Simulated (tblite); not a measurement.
# One shape, several levels: CH2BF2N (SMILES C=NB(F)F)

We compute a comparison of 3 runs (GFN2-xTB, GFN1-xTB, IPEA1-xTB) of CH2BF2N. 

The calculation is run with tblite 0.8.0.

31 further runs of the same task are left out: 31 set aside as unsound or not needed.

## 1. The system as given

CH2BF2N has 7 atoms, charge 0, and is taken as a singlet. SMILES: `C=NB(F)F`. The N2–B3 distance was set to 2.039 Å, away from the relaxed value.

Bond lengths: C1–N2 1.237 Å, B3–F4 1.328 Å, B3–F5 1.328 Å, C1–H6 1.090 Å, C1–H7 1.089 Å. Angles: F4–B3–F5 116.6°, N2–C1–H6 121.7°, N2–C1–H7 121.2°, H6–C1–H7 117.1°. A long bond or contact: N2–B3 2.039 Å.

## 2. Energy and forces at GFN2-xTB (run 1)

job.py reads:

```python
"""GFN2-xTB energy and gradient with ASE"""
import json
import numpy as np
from ase import Atoms
from tblite.ase import TBLite
from ase.units import kJ, mol as mol_
from ase.units import Debye

system = Atoms(
    symbols=["C", "N", "B", "F", "F", "H", "H"],
    positions=[
        [-1.258247, 0.345918, 1.521769],
        [-0.434127, 0.150968, 0.620319],
        [0.810240, -0.213360, -0.952930],
        [1.417390, -1.384860, -1.105050],
        [1.076830, 0.717860, -1.861680],
        [-2.317207, 0.123358, 1.386889],
        [-0.954107, 0.745898, 2.488439],
    ],
)
start = system.get_positions()

system.calc = TBLite(method="GFN2-xTB", charge=0, accuracy=0.1, verbosity=0)
print(f"E: {system.get_potential_energy() / (kJ / mol_):.6f} kJ/mol")
print(f"Dipole: {np.linalg.norm(system.get_dipole_moment()) / Debye:.4f} D")
for a, q in zip(system, system.get_charges()):
    print(f"{a.symbol}{a.index + 1} {q:+.4f}")
print("Forces (eV/angstrom):")
for a, F in zip(system, system.get_forces()):
    print(f"{a.symbol:<2} {F[0]:11.6f} {F[1]:11.6f} {F[2]:11.6f}")
json.dump(dict(energy=system.get_potential_energy(), forces=system.get_forces().tolist(), dipole=system.get_dipole_moment().tolist(), charges=system.get_charges().tolist(),
               symbols=system.get_chemical_symbols(), start=start.tolist(), final=system.positions.tolist()), open("results.json", "w"))
```

Started as:

```console
$ python job.py
```

Log:

```text
E: -43946.834574 kJ/mol
Dipole: 1.3550 D
C1 +0.0741
N2 -0.2980
B3 +0.5505
F4 -0.2034
F5 -0.2034
H6 +0.0340
H7 +0.0463
Forces (eV/angstrom):
C     0.452057   -0.307461   -1.023199
N     3.258744   -0.645417   -3.281692
B    -2.204534    0.495678    2.377496
F    -0.796180    1.076276    0.560519
F    -0.515499   -0.659413    1.184121
H    -0.260635   -0.016682    0.059501
H     0.066047    0.057019    0.123255
```

Run time: 0.19 s. Hardware: 1 thread of Intel Xeon at 2.70GHz, shared host.

## 3. Energy and forces at GFN1-xTB (run 2)

run.py reads:

```python
# GFN1-xTB energy and gradient
import json
import numpy as np
from tblite.interface import Calculator

symbols = ["C", "N", "B", "F", "F", "H", "H"]
numbers = np.array([6, 7, 5, 9, 9, 1, 1])
positions = np.array([
    [-1.258247, 0.345918, 1.521769],
    [-0.434127, 0.150968, 0.620319],
    [0.810240, -0.213360, -0.952930],
    [1.417390, -1.384860, -1.105050],
    [1.076830, 0.717860, -1.861680],
    [-2.317207, 0.123358, 1.386889],
    [-0.954107, 0.745898, 2.488439],
]) / 0.529177210903

tb = Calculator("GFN1-xTB", numbers, positions, charge=0, uhf=0)
tb.set("verbosity", 0)
tb.set("accuracy", 0.1)
wfn = tb.singlepoint()

print(f"E(total): {wfn.get('energy'):.8f} Eh")
eps = np.atleast_2d(wfn.get("orbital-energies")) * 27.211386
occ = np.atleast_2d(wfn.get("orbital-occupations"))
filled = occ.sum(axis=0) if eps.shape[0] == 1 else occ[0]
homo = np.nonzero(filled > 0.5)[0].max()
print(f"HOMO {eps[0, homo]:.4f} eV")
if homo + 1 < eps.shape[1]:
    print(f"LUMO {eps[0, homo + 1]:.4f} eV, gap {eps[0, homo + 1] - eps[0, homo]:.4f} eV")
mu = wfn.get("dipole") * 2.541746
print(f"|mu|: {np.linalg.norm(mu):.4f} D, components " + " ".join(f"{c:.4f}" for c in mu))
q = wfn.get("charges")
g = wfn.get("gradient")
print("atom     charge      dE/dx        dE/dy        dE/dz   (Eh/bohr)")
for i, s in enumerate(symbols):
    print(f"{s:<2}{i + 1:<3} {q[i]:9.4f} {g[i, 0]:12.7f} {g[i, 1]:12.7f} {g[i, 2]:12.7f}")
print(f"gradient norm {np.linalg.norm(g):.6f} Eh/bohr")
out = {k: np.asarray(wfn.get(k)).tolist() for k in ("energy", "gradient", "charges", "dipole", "orbital-energies", "orbital-occupations")}
out.update(symbols=symbols, positions=(positions * 0.529177210903).tolist())
json.dump(out, open("results.json", "w"))
```

Started as:

```console
$ python run.py
```

Log:

```text
E(total): -18.01149334 Eh
HOMO -10.0390 eV
LUMO -8.3126 eV, gap 1.7264 eV
|mu|: 0.7472 D, components -0.5787 0.0788 0.4660
atom     charge      dE/dx        dE/dy        dE/dz   (Eh/bohr)
C 1      0.1904    0.0038118    0.0044502    0.0100475
N 2     -0.4447   -0.0841761    0.0149100    0.0797078
B 3      0.6995    0.0490296   -0.0089968   -0.0472889
F 4     -0.2311    0.0128409   -0.0148203   -0.0127745
F 5     -0.2311    0.0094099    0.0064521   -0.0204215
H 6      0.0050    0.0081145   -0.0002660   -0.0041334
H 7      0.0120    0.0009695   -0.0017291   -0.0051370
gradient norm 0.140449 Eh/bohr
```

It took 0.16 s on 1 thread of Intel Xeon at 2.70GHz, shared host.

## 4. Energy and gradient at IPEA1-xTB (run 3)

script.py reads:

```python
"""IPEA1-xTB energy and gradient"""
import json
import numpy as np
from tblite.interface import Calculator

symbols = ["C", "N", "B", "F", "F", "H", "H"]
numbers = np.array([6, 7, 5, 9, 9, 1, 1])
positions = np.array([  # bohr
    [-2.377742, 0.653690, 2.875727],
    [-0.820381, 0.285288, 1.172233],
    [1.531132, -0.403192, -1.800777],
    [2.678479, -2.617006, -2.088242],
    [2.034914, 1.356559, -3.518065],
    [-4.378887, 0.233113, 2.620840],
    [-1.803001, 1.409543, 4.702468],
])

calculator = Calculator("IPEA1-xTB", numbers, positions, charge=0, uhf=0)
calculator.set("verbosity", 0)
calculator.set("accuracy", 0.1)
calculator.add("spin-polarization", 1.0)
result = calculator.singlepoint()

print(f"E(total): {result.get('energy') * 627.5095:.8f} kcal/mol")
eps = np.atleast_2d(result.get("orbital-energies")) * 27.211386
occ = np.atleast_2d(result.get("orbital-occupations"))
filled = occ.sum(axis=0) if eps.shape[0] == 1 else occ[0]
homo = np.nonzero(filled > 0.5)[0].max()
print("  MO   occupation   energy/eV")
for i in range(max(0, homo - 4), min(eps.shape[1], homo + 5)):
    print(f"{i + 1:4d} {filled[i]:10.4f} {eps[0, i]:12.4f}")
mu = result.get("dipole") * 2.541746
print(f"Dipole moment: {np.linalg.norm(mu):.4f} D, components " + " ".join(f"{c:.4f}" for c in mu))
q = result.get("charges")
g = result.get("gradient")
print("atom     charge      dE/dx        dE/dy        dE/dz   (Eh/bohr)")
for i, s in enumerate(symbols):
    print(f"{s:<2}{i + 1:<3} {q[i]:9.4f} {g[i, 0]:12.7f} {g[i, 1]:12.7f} {g[i, 2]:12.7f}")
print(f"gradient norm {np.linalg.norm(g):.6f} Eh/bohr")
out = {k: np.asarray(result.get(k)).tolist() for k in ("energy", "gradient", "charges", "dipole", "orbital-energies", "orbital-occupations")}
out.update(symbols=symbols, positions=(positions * 0.529177210903).tolist())
json.dump(out, open("results.json", "w"))
```

Started as:

```console
$ python script.py
```

Log:

```text
E(total): -12340.17883928 kcal/mol
  MO   occupation   energy/eV
  10     1.0000     -16.6255
  11     1.0000     -16.2136
  12     1.0000     -15.3990
  13     1.0000     -14.0428
  14     1.0000     -10.5376
  15     0.0000      -7.8504
  16     0.0000      -7.2909
  17     0.0000      -6.6727
  18     0.0000      -6.1805
Dipole moment: 0.9758 D, components -0.7368 0.1129 0.6298
atom     charge      dE/dx        dE/dy        dE/dz   (Eh/bohr)
C 1      0.0788   -0.0086835    0.0067240    0.0216180
N 2     -0.3005   -0.1069138    0.0232413    0.1133677
B 3      0.2912    0.0594432   -0.0130636   -0.0633891
F 4     -0.0796    0.0266156   -0.0330121   -0.0207130
F 5     -0.0796    0.0182659    0.0186434   -0.0392825
H 6      0.0422    0.0076988   -0.0010822   -0.0061192
H 7      0.0475    0.0035738   -0.0014507   -0.0054818
gradient norm 0.194236 Eh/bohr
```

Run time: 0.2 s. Hardware: 1 thread of Intel Xeon at 2.70GHz, shared host.

## 5. The series

```
run      level  spin polarization  energy (Eh)  dipole moment (D)  largest force (eV/Å)  wall time
  1   GFN2-xTB                  –   -16.738465               1.36                 4.670     0.19 s
  2   GFN1-xTB                  –   -18.011493               0.75                 6.010     0.16 s
  3  IPEA1-xTB                  1   -19.665326               0.98                 8.102      0.2 s
```

## 6. What came out

| quantity | value |
| --- | --- |
| run 3: total energy | -19.66533 Eh |
| run 3: dipole moment | 0.98 D |
| run 3: HOMO energy | -10.54 eV |
| run 3: LUMO energy | -7.85 eV |
| run 3: HOMO–LUMO gap | 2.69 eV |
| run 3: largest force on an atom | 8.102 eV/Å |

**Reading.** The dipole moment (its size) runs from 0.75 D (GFN1-xTB) to 1.36 D (GFN2-xTB). Force-field and semi-empirical energies have zeros of their own, so their totals don't compare. All runs together took 0.55 s, the longest 0.2 s.
